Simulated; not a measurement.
## C₃H₆O₂Si, SMILES C=C[SiH2]C(=O)O: a geometry optimisation, step by step

Computed with an electronic-structure code, Python API.

Run as a notebook:

```python
import itertools

import dft as az
from ase.data import atomic_numbers, covalent_radii
import numpy as np
```

```python
GEOMETRY = """
C     2.43760   -0.10320   -0.70600
C     1.18760   -0.48200   -0.40760
Si   -0.14920    0.59380    0.28200
C    -1.83310   -0.26170    0.40320
O    -1.91360   -1.46660    0.20840
O    -2.94260    0.45620    0.70440
H     2.79120    0.91450   -0.56320
H     3.14890   -0.81970   -1.10830
H     0.87630   -1.51020   -0.56600
H    -0.23270    1.81080   -0.57510
H     0.29990    1.06990    1.62120
H    -3.67040   -0.20190    0.70690
"""

molecule = az.Crystal.molecule()
for line in GEOMETRY.strip().splitlines():
    symbol, *xyz = line.split()
    molecule = molecule.atom(symbol, [float(v) for v in xyz])

calculation = (
    molecule.calculation()
    .basis(gaussian="def2-SVP")
    .functional("pbe")
)
symbols = [site.symbol for site in molecule.cartesian_sites]
start = np.array([site.position_ang for site in molecule.cartesian_sites], dtype=float)
def progress(event):
    if event["event"] == "relax_step":
        row = event["data"]
        print(f"step {row['step']:3d}  E = {row['lagrangian_ev']:.6f} eV  largest force component {row['allowed_force_max_ev_ang']:.4f} eV/A")


data = calculation.relax(force_tolerance=0.01).session().plan().execute(on_event=progress).report
end = np.array(data["positions_ang"])

print("reference energy %16.6f eV" % data["reference_energy_ev"])
print("total energy     %16.6f eV" % data["free_energy_ev"])
print("occupied orbitals outside the frozen core (up, down):", data["n_occupied"], " frozen:", data["n_frozen"], " virtual:", data["n_virtual"])
```

    step   1  E = -15159.341862 eV  largest force component 1.1837 eV/A
    step   2  E = -15159.488843 eV  largest force component 0.6722 eV/A
    step   3  E = -15159.503450 eV  largest force component 0.3186 eV/A
    step   4  E = -15159.503415 eV  largest force component 0.2257 eV/A
    step   5  E = -15159.508356 eV  largest force component 0.0618 eV/A
    step   6  E = -15159.510539 eV  largest force component 0.0569 eV/A
    step   7  E = -15159.511152 eV  largest force component 0.3438 eV/A
    step   8  E = -15159.520077 eV  largest force component 0.2353 eV/A
    step   9  E = -15159.523602 eV  largest force component 0.2547 eV/A
    step  10  E = -15159.526575 eV  largest force component 0.2065 eV/A
    step  11  E = -15159.529762 eV  largest force component 0.1049 eV/A
    step  12  E = -15159.532431 eV  largest force component 0.1462 eV/A
    step  13  E = -15159.534603 eV  largest force component 0.2075 eV/A
    step  14  E = -15159.536326 eV  largest force component 0.1494 eV/A
    step  15  E = -15159.538544 eV  largest force component 0.1182 eV/A
    step  16  E = -15159.539458 eV  largest force component 0.1273 eV/A
    step  17  E = -15159.539738 eV  largest force component 0.1646 eV/A
    step  18  E = -15159.540462 eV  largest force component 0.1199 eV/A
    step  19  E = -15159.540364 eV  largest force component 0.0746 eV/A
    step  20  E = -15159.540954 eV  largest force component 0.0564 eV/A
    step  21  E = -15159.541417 eV  largest force component 0.0110 eV/A
    step  22  E = -15159.540229 eV  largest force component 0.4568 eV/A
    step  23  E = -15159.541352 eV  largest force component 0.1093 eV/A
    step  24  E = -15159.541572 eV  largest force component 0.0197 eV/A
    step  25  E = -15159.541750 eV  largest force component 0.1052 eV/A
    step  26  E = -15159.541735 eV  largest force component 0.0518 eV/A
    step  27  E = -15159.541987 eV  largest force component 0.0203 eV/A
    step  28  E = -15159.541995 eV  largest force component 0.0276 eV/A
    step  29  E = -15159.542046 eV  largest force component 0.0109 eV/A
    step  30  E = -15159.542077 eV  largest force component 0.0099 eV/A
    step  31  E = -15159.542097 eV  largest force component 0.0113 eV/A
    step  32  E = -15159.542105 eV  largest force component 0.0103 eV/A
    step  33  E = -15159.542112 eV  largest force component 0.0078 eV/A
    reference energy    -15159.542148 eV
    total energy        -15159.542148 eV
    occupied orbitals outside the frozen core (up, down): [27, 27]  frozen: 0  virtual: [91, 91]

```python
radius = [covalent_radii[atomic_numbers[s]] for s in symbols]
span = lambda where, i, j: np.linalg.norm(where[i] - where[j])
bonded = [(i, j) for i, j in itertools.combinations(range(len(symbols)), 2) if min(span(start, i, j), span(end, i, j)) < 1.2 * (radius[i] + radius[j])]
print("pair        before    after (A)")
for i, j in bonded:
    print(f"{symbols[i]}{i}-{symbols[j]}{j}".ljust(10), f"{span(start, i, j):8.4f} {span(end, i, j):8.4f}")
for first, second in list(itertools.combinations(bonded, 2)):
    shared = set(first) & set(second)
    if shared and symbols[(j := shared.pop())] != "H":
        i, k = sorted((set(first) | set(second)) - {j})
        u, v = end[i] - end[j], end[k] - end[j]
        angle = np.degrees(np.arccos(np.clip(u @ v / np.linalg.norm(u) / np.linalg.norm(v), -1, 1)))
        print(f"final angle {symbols[i]}{i}-{symbols[j]}{j}-{symbols[k]}{k}: {angle:.2f} deg")
with open("c3h6o2si_opt.xyz", "w") as handle:
    handle.write(f"{len(symbols)}\nrelaxed C3H6O2Si\n")
    handle.writelines(f"{s:2s} {x:11.6f} {y:11.6f} {z:11.6f}\n" for s, (x, y, z) in zip(symbols, end))
```

    pair        before    after (A)
    C0-C1        1.3398   1.3483
    C0-H6        1.0868   1.1043
    C0-H7        1.0868   1.1041
    C1-Si2       1.8493   1.8722
    C1-H8        1.0859   1.1062
    Si2-C3       1.8926   1.9409
    Si2-H9       1.4909   1.5028
    Si2-H10      1.4906   1.5060
    C3-O4        1.2232   1.2186
    C3-O5        1.3554   1.3569
    O5-H11       0.9812   0.9878
    final angle C1-C0-H6: 122.05 deg
    final angle C1-C0-H7: 121.94 deg
    final angle C0-C1-Si2: 124.20 deg
    final angle C0-C1-H8: 118.92 deg
    final angle H6-C0-H7: 116.01 deg
    final angle Si2-C1-H8: 116.87 deg
    final angle C1-Si2-C3: 106.73 deg
    final angle C1-Si2-H9: 111.08 deg
    final angle C1-Si2-H10: 111.89 deg
    final angle C3-Si2-H9: 112.80 deg
    final angle C3-Si2-H10: 104.54 deg
    final angle Si2-C3-O4: 122.12 deg
    final angle Si2-C3-O5: 114.98 deg
    final angle H9-Si2-H10: 109.63 deg
    final angle O4-C3-O5: 122.90 deg
    final angle C3-O5-H11: 105.76 deg

File `c3h6o2si_opt.xyz` afterwards:
```text
12
relaxed C3H6O2Si
C     2.200883   -0.095370   -1.008577
C     1.256617   -0.508853   -0.139468
Si   -0.039470    0.610210    0.617543
C    -1.746947   -0.287036    0.402147
O    -1.876248   -1.485391    0.581496
O    -2.781617    0.523548    0.064927
H     2.275645    0.956576   -1.336009
H     2.945351   -0.789566   -1.436194
H     1.222230   -1.577342    0.144844
H    -0.013724    1.972826   -0.015717
H     0.133357    0.741653    2.107820
H    -3.576177   -0.061354    0.017087
```

Reading the output:
- Total energies depend on the basis set; only differences at equal settings carry meaning.
- The end point is the stationary point reached from this start; no frequency run checks that it is a minimum, and the basis set is modest.
- Timing: 2 min on 1 thread of Intel(R) Xeon(R) Platinum 8375C CPU @ 2.90GHz (Ice Lake) (shared host), peak memory 0.23 GiB.

(Lines on the test bed's own set-up are left out of the output.)
